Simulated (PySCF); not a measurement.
# Si₃H₈O₂: a tour of settings, part 2 of 2

PySCF 2.14.0. Atoms count from 0.

## 5. Indirect couplings: mPW1PW91/IGLO-II

What the job is given:

```
{"job": {"kind": "j", "xc": "mPW1PW91", "basis": "IGLO-II", "scf": {"conv": 1e-08}}, "charge": 0, "multiplicity": 1}
O     -0.492173     1.915160    -1.256388
Si    -0.389622     0.999411     0.082245
Si    -2.074875    -0.534702    -0.136709
O      1.080135     0.285034     0.082358
Si     2.154876    -0.856016     0.464376
H      0.210161     2.505379    -1.520453
H     -0.318313     1.871918     1.261538
H     -3.385598     0.070191     0.129419
H     -1.940917    -1.648286     0.814915
H     -2.175791    -1.161244    -1.462091
H      3.232051    -0.683872    -0.507648
H      2.597635    -0.604360     1.835244
H      1.498041    -2.158127     0.352077
```

With the program's defaults for keys left out, this is: mPW1PW91/IGLO-II indirect spin-spin coupling, non-relativistic, gas phase.

Standard output:

```text
final grid: 101176 points
cycle   1  E = -1023.6603681145  dE =  3.645e-01  |g| = 1.065e+00  |ddm| = 2.695e+00
cycle   2  E = -1023.3380414710  dE =  3.223e-01  |g| = 1.686e+00  |ddm| = 1.614e+00
cycle   3  E = -1023.8448233680  dE = -5.068e-01  |g| = 1.089e-01  |ddm| = 1.171e+00
cycle   4  E = -1023.8461900888  dE = -1.367e-03  |g| = 7.462e-02  |ddm| = 1.069e-01
cycle   5  E = -1023.8470926507  dE = -9.026e-04  |g| = 1.453e-02  |ddm| = 4.539e-02
cycle   6  E = -1023.8471268275  dE = -3.418e-05  |g| = 1.290e-03  |ddm| = 8.997e-03
cycle   7  E = -1023.8471271408  dE = -3.132e-07  |g| = 3.709e-04  |ddm| = 1.425e-03
cycle   8  E = -1023.8471271693  dE = -2.858e-08  |g| = 7.161e-05  |ddm| = 3.885e-04
cycle   9  E = -1023.8471271705  dE = -1.163e-09  |g| = 2.389e-05  |ddm| = 8.274e-05
converged SCF energy = -1023.8471271705

Indirect spin-spin couplings (Hz)
  i      j    bonds     total        FC       PSO       DSO        SD
  0 O    1 Si   1    -33.695   -26.960    -7.106     0.059     0.313
  0 O    2 Si   2     16.616    16.617    -0.019    -0.004     0.021
  0 O    4 Si   3     -0.171    -0.241     0.017    -0.034     0.087
  0 O    5 H    1    -86.440   -73.894   -12.037    -0.508         -
  0 O    6 H    2     -3.929    -4.230     0.121     0.180         -
  0 O    7 H    3      0.711     0.707    -0.035     0.039         -
  0 O    8 H    3     -8.983    -9.073    -0.129     0.219         -
  0 O    9 H    3      1.214     1.191     0.039    -0.016         -
  0 O   11 H    4     -0.170    -0.198    -0.138     0.166         -
  1 Si   2 Si   1    131.729   129.801    -0.635     0.057     2.507
  1 Si   3 O    1    -19.097   -13.483    -5.922     0.088     0.220
  1 Si   4 Si   2      0.506     0.450    -0.046    -0.050     0.151
  1 Si   5 H    2      3.639     2.678     0.488     0.522    -0.048
  1 Si   6 H    1   -212.908  -213.387     1.210    -0.503    -0.228
  1 Si   7 H    2     -8.271    -8.226    -0.017     0.065    -0.094
  1 Si   8 H    2    -10.822   -10.778    -0.021     0.068    -0.090
  1 Si   9 H    2     -1.514    -1.501    -0.054     0.105    -0.064
  1 Si  10 H    3     -3.480    -3.436    -0.236     0.251    -0.059
  1 Si  11 H    3     -0.215    -0.224    -0.106     0.141    -0.025
  1 Si  12 H    3      0.158     0.119    -0.039     0.091    -0.014
  2 Si   3 O    2      3.467     3.343    -0.088    -0.003     0.215
  2 Si   4 Si   3     -0.068    -0.067     0.018    -0.013    -0.007
  2 Si   5 H    3     -8.420    -8.477    -0.362     0.421    -0.003
  2 Si   6 H    2    -36.463   -36.513    -0.093     0.197    -0.054
  2 Si   7 H    1   -164.043  -164.043     0.356    -0.192    -0.164
  2 Si   8 H    1   -160.377  -160.338     0.313    -0.202    -0.150
  2 Si   9 H    1   -179.416  -179.473     0.437    -0.198    -0.182
  3 O    4 Si   1    -12.846    -7.831    -5.425     0.063     0.347
  3 O    5 H    3      0.083     0.092     0.006    -0.015         -
  3 O    6 H    2    -11.370   -11.608     0.224     0.015         -
  3 O    7 H    3     -2.926    -3.010    -0.106     0.190         -
  3 O    8 H    3      0.410     0.425     0.000    -0.014         -
  3 O    9 H    3      0.349     0.331    -0.013     0.031         -
  3 O   10 H    2    -10.552   -10.582    -0.036     0.066         -
  3 O   11 H    2     -6.244    -6.252    -0.097     0.105         -
  3 O   12 H    2     -4.548    -4.561    -0.096     0.108         -
  4 Si   6 H    3     -1.013    -0.986    -0.177     0.185    -0.035
  4 Si   8 H    4     -0.387    -0.406     0.027    -0.030     0.022
  4 Si  10 H    1   -202.961  -203.540     1.081    -0.263    -0.239
  4 Si  11 H    1   -195.501  -196.091     1.086    -0.264    -0.233
  4 Si  12 H    1   -191.894  -192.480     1.083    -0.276    -0.221
  5 H    6 H    3     -1.361    -1.026     0.851    -1.186         -
  5 H    7 H    4     -0.914    -0.685     1.476    -1.705         -
  5 H    8 H    4      3.225     3.590     1.567    -1.932         -
  5 H    9 H    4     -0.743    -0.575     1.254    -1.422         -
  5 H   11 H    5     -0.226    -0.029     0.636    -0.833         -
  5 H   12 H    5     -0.243    -0.004     0.890    -1.129         -
  6 H    7 H    3     -2.366    -2.260     0.272    -0.378         -
  6 H    8 H    3     -1.390    -1.200     0.510    -0.701         -
  6 H    9 H    3      7.360     7.844     1.444    -1.927         -
  6 H   12 H    4     -0.264    -0.004     0.839    -1.099         -
  7 H    8 H    2     -6.532    -6.081     1.279    -1.730         -
  7 H    9 H    2     -5.726    -5.269     1.285    -1.742         -
  7 H   10 H    5     -0.300    -0.052     0.788    -1.036         -
  7 H   11 H    5     -0.242    -0.044     0.600    -0.798         -
  7 H   12 H    5     -0.357    -0.161     0.568    -0.764         -
  8 H    9 H    2     -4.788    -4.356     1.214    -1.647         -
  8 H   10 H    5     -0.202    -0.014     0.584    -0.771         -
  8 H   12 H    5      0.335     0.067    -0.882     1.150         -
  9 H   11 H    5     -0.212    -0.001     0.658    -0.869         -
 10 H   11 H    2     11.202    11.842     1.645    -2.286         -
 10 H   12 H    2     10.629    11.267     1.628    -2.267         -
 11 H   12 H    2     11.470    12.075     1.532    -2.137         -
```

It took 28 s on 1 thread of Arm Neoverse V2, shared host; peak memory 0.9 GiB.

A choice of the couplings up to four bonds, sorted by the number of bonds, with means over like pairs; isotopes 1H, 17O, 29Si:

| pair | bonds | J (Hz) | Fermi contact (Hz) | dihedral (°) |
| --- | --- | --- | --- | --- |
| Si1–H6 | 1 | -212.9 | -213.4 | – |
| Si4–H10 | 1 | -196.8 | -197.4 | – |
| Si2–H7 | 1 | -167.9 | -168.0 | – |
| Si1–Si2 | 1 | 131.7 | 129.8 | – |
| O0–H5 | 1 | -86.4 | -73.9 | – |
| O0–Si1 | 1 | -33.7 | -27.0 | – |
| Si1–O3 | 1 | -19.1 | -13.5 | – |
| O3–Si4 | 1 | -12.8 | -7.8 | – |
| Si2–H6 | 2 | -36.5 | -36.5 | – |
| O0–Si2 | 2 | 16.6 | 16.6 | – |
| O3–H6 | 2 | -11.4 | -11.6 | – |
| H10–H11 | 2 | 11.1 | 11.7 | – |
| O3–H10 | 2 | -7.1 | -7.1 | – |
| Si1–H7 | 2 | -6.9 | -6.8 | – |
| H7–H8 | 2 | -5.7 | -5.2 | – |
| O0–H6 | 2 | -3.9 | -4.2 | – |
| Si1–H5 | 2 | 3.6 | 2.7 | – |
| Si2–H5 | 3 | -8.4 | -8.5 | -166 |
| O0–H7 | 3 | -2.4 | -2.4 | – |
| H5–H6 | 3 | -1.4 | -1.0 | 64 |
| H6–H7 | 3 | 1.2 | 1.5 | – |
| Si1–H10 | 3 | -1.2 | -1.2 | – |
| Si4–H6 | 3 | -1.0 | -1.0 | 90 |

The spin-dipole term was solved for some atoms only; pairs without it lack that part.

The response was solved for the nuclei of H, Si alone, so couplings that need other nuclei can be missing.

Quadrupole couplings from the field gradients of the same density:

| atom | isotope | eQq/h (MHz) | η |
| --- | --- | --- | --- |
| O0 | 17O | -9.242 | 0.38 |
| O3 | 17O | -6.029 | 0.26 |

Shifts (BLYP/pcSseg-1, unscaled) and these couplings together give the proton spectrum at 600 MHz below.

¹H NMR δ 5.87 (q, J = 1.2 Hz, 1H), 5.26 (s, 3H), 3.24 (d, J = 1.2 Hz, 3H), 2.14 (br s, 1H).

## 6. Nuclear shieldings: CAM-B3LYP/pcSseg-1 in methanol

The job, as its differences from that of step 5:

```diff
@@ -1,2 +1,2 @@
-{"job": {"kind": "j", "xc": "mPW1PW91", "basis": "IGLO-II", "scf": {"conv": 1e-08}}, "charge": 0, "multiplicity": 1}
+{"job": {"kind": "nmr", "xc": "CAM-B3LYP", "basis": "pcSseg-1", "solvent": "methanol", "pop": false}, "charge": 0, "multiplicity": 1}
 O     -0.492173     1.915160    -1.256388
```

With the program's defaults for keys left out, this is: GIAO CAM-B3LYP/pcSseg-1 NMR shielding, non-relativistic, IEF-PCM methanol.

Standard output:

```text
coarse grid: 12008 points
cycle   1  E = -1023.5535393516  dE =  3.574e-01  |g| = 1.017e+00  |ddm| = 3.191e+00
cycle   2  E = -1023.4330461367  dE =  1.205e-01  |g| = 1.328e+00  |ddm| = 1.591e+00
cycle   3  E = -1023.7315248239  dE = -2.985e-01  |g| = 6.335e-02  |ddm| = 9.706e-01
cycle   4  E = -1023.7320010528  dE = -4.762e-04  |g| = 4.748e-02  |ddm| = 8.385e-02
cycle   5  E = -1023.7323644650  dE = -3.634e-04  |g| = 8.184e-03  |ddm| = 3.423e-02
cycle   6  E = -1023.7323763451  dE = -1.188e-05  |g| = 1.018e-03  |ddm| = 8.778e-03
cycle   7  E = -1023.7323766791  dE = -3.340e-07  |g| = 2.114e-04  |ddm| = 2.408e-03
final grid: 101176 points
cycle   8  E = -1023.7790654426  dE = -9.622e-06  |g| = 1.843e-03  |ddm| = 7.041e-03
cycle   9  E = -1023.7790654457  dE = -3.081e-09  |g| = 1.906e-03  |ddm| = 2.264e-03
cycle  10  E = -1023.7790659840  dE = -5.384e-07  |g| = 3.274e-04  |ddm| = 1.212e-03
cycle  11  E = -1023.7790660021  dE = -1.803e-08  |g| = 5.247e-05  |ddm| = 2.779e-04
cycle  12  E = -1023.7790660027  dE = -5.889e-10  |g| = 2.425e-05  |ddm| = 7.004e-05
converged SCF energy = -1023.7790660027

GIAO shielding tensors (ppm)
atom      isotropic    diamagn.    paramagn.     s11        s22        s33       span
  0 O      280.134     389.542    -109.408    231.377    286.194    322.831     91.454
  1 Si     358.192     878.798    -520.606    331.569    355.633    387.374     55.805
  2 Si     466.222     880.795    -414.574    451.255    468.323    479.087     27.832
  3 O      279.306     402.133    -122.827    219.657    272.106    346.155    126.498
  4 Si     390.057     879.625    -489.568    355.730    358.051    456.389    100.659
  5 H       28.544      30.385      -1.840     20.462     23.351     41.821     21.359
  6 H       26.381      29.779      -3.398     23.001     24.398     31.743      8.742
  7 H       28.702      29.076      -0.374     25.685     26.282     34.139      8.455
  8 H       28.604      30.517      -1.913     25.311     27.010     33.491      8.180
  9 H       28.485      30.111      -1.626     25.597     26.316     33.542      7.945
 10 H       26.783      29.368      -2.585     23.242     25.158     31.950      8.709
 11 H       26.756      29.391      -2.635     23.469     25.046     31.753      8.284
 12 H       26.736      30.517      -3.781     23.110     26.052     31.045      7.935
```

It took 14 s on 1 thread of Arm Neoverse V2, shared host; peak memory 0.79 GiB.

In short: σ O3 279.3, O0 280.1, Si1 358.2, Si4 390.1, H6 26.38, H10 26.76 ppm (means over like atoms).

## 7. Side by side: NMR shifts

Isotropic shieldings (ppm) of some atoms, chosen among heavy atoms and hydrogens apart, with basis size and wall time:

| run | H6 | H5 | O3 | O0 | Si1 | Si4 | Si2 | functions | time |
| --- | --- | --- | --- | --- | --- | --- | --- | --- | --- |
| BLYP/pcSseg-1 | 25.93 | 29.66 | 263.0 | 263.6 | 344.0 | 378.1 | 454.1 | 146 | 21 s |
| PBE0/6-311+G(2d,p) | 25.95 | 30.26 | 266.5 | 269.0 | 357.5 | 388.9 | 467.7 | 207 | 18 s |
| PBE0/aug-pcSseg-1 in methanol | 25.88 | 28.67 | 269.6 | 273.0 | 363.0 | 392.7 | 472.7 | 223 | 35 s |
| CAM-B3LYP/pcSseg-1 in methanol | 26.38 | 28.54 | 279.3 | 280.1 | 358.2 | 390.1 | 466.2 | 146 | 14 s |

## 8. Outcome

The summary covers parts 1 to 2.

| quantity | value |
| --- | --- |
| ¹H shifts against TMS (BLYP/pcSseg-1, means over atoms taken as alike) | 5.87, 5.26, 3.24, 2.14 ppm |
| ¹⁷O shifts against H2O (BLYP/pcSseg-1) | 72.6, 71.9 ppm |
| ²⁹Si shifts against TMS (BLYP/pcSseg-1) | -25.1, -59.1, -135.1 ppm |
| surface potential, least and greatest | -1.12 V and 2.08 V |
| largest coupling of the table (mPW1PW91/IGLO-II) | ¹J(Si,H) Si1–H6, -212.9 Hz |
| range of the shielding of Si1 | 344.0 to 363.0 ppm |

Single values in the summary come from the first run of each kind that ended normally (BLYP/pcSseg-1; mPW1PW91/IGLO-II), which need not be the best level. At BLYP/pcSseg-1: The largest span, 148 ppm, is at O3, where the paramagnetic term is -138 ppm. By nearest atom (BLYP/pcSseg-1), the HOMO sits on O3 21 %; H6 20 % and the LUMO on Si1, Si2 about 12 % each; H6, H9 about 10 % each. Of the pairs tabulated at mPW1PW91/IGLO-II, Si1–H6 couples most strongly (-212.9 Hz; Fermi contact -213.4 Hz). Couplings across rotatable bonds belong to this one conformer; where others are populated, the observed values are averages. In ppm, Si1 moves most: its shielding spreads over 19.0 ppm, from 344.0 (BLYP/pcSseg-1) to 363.0 (PBE0/aug-pcSseg-1 in methanol).
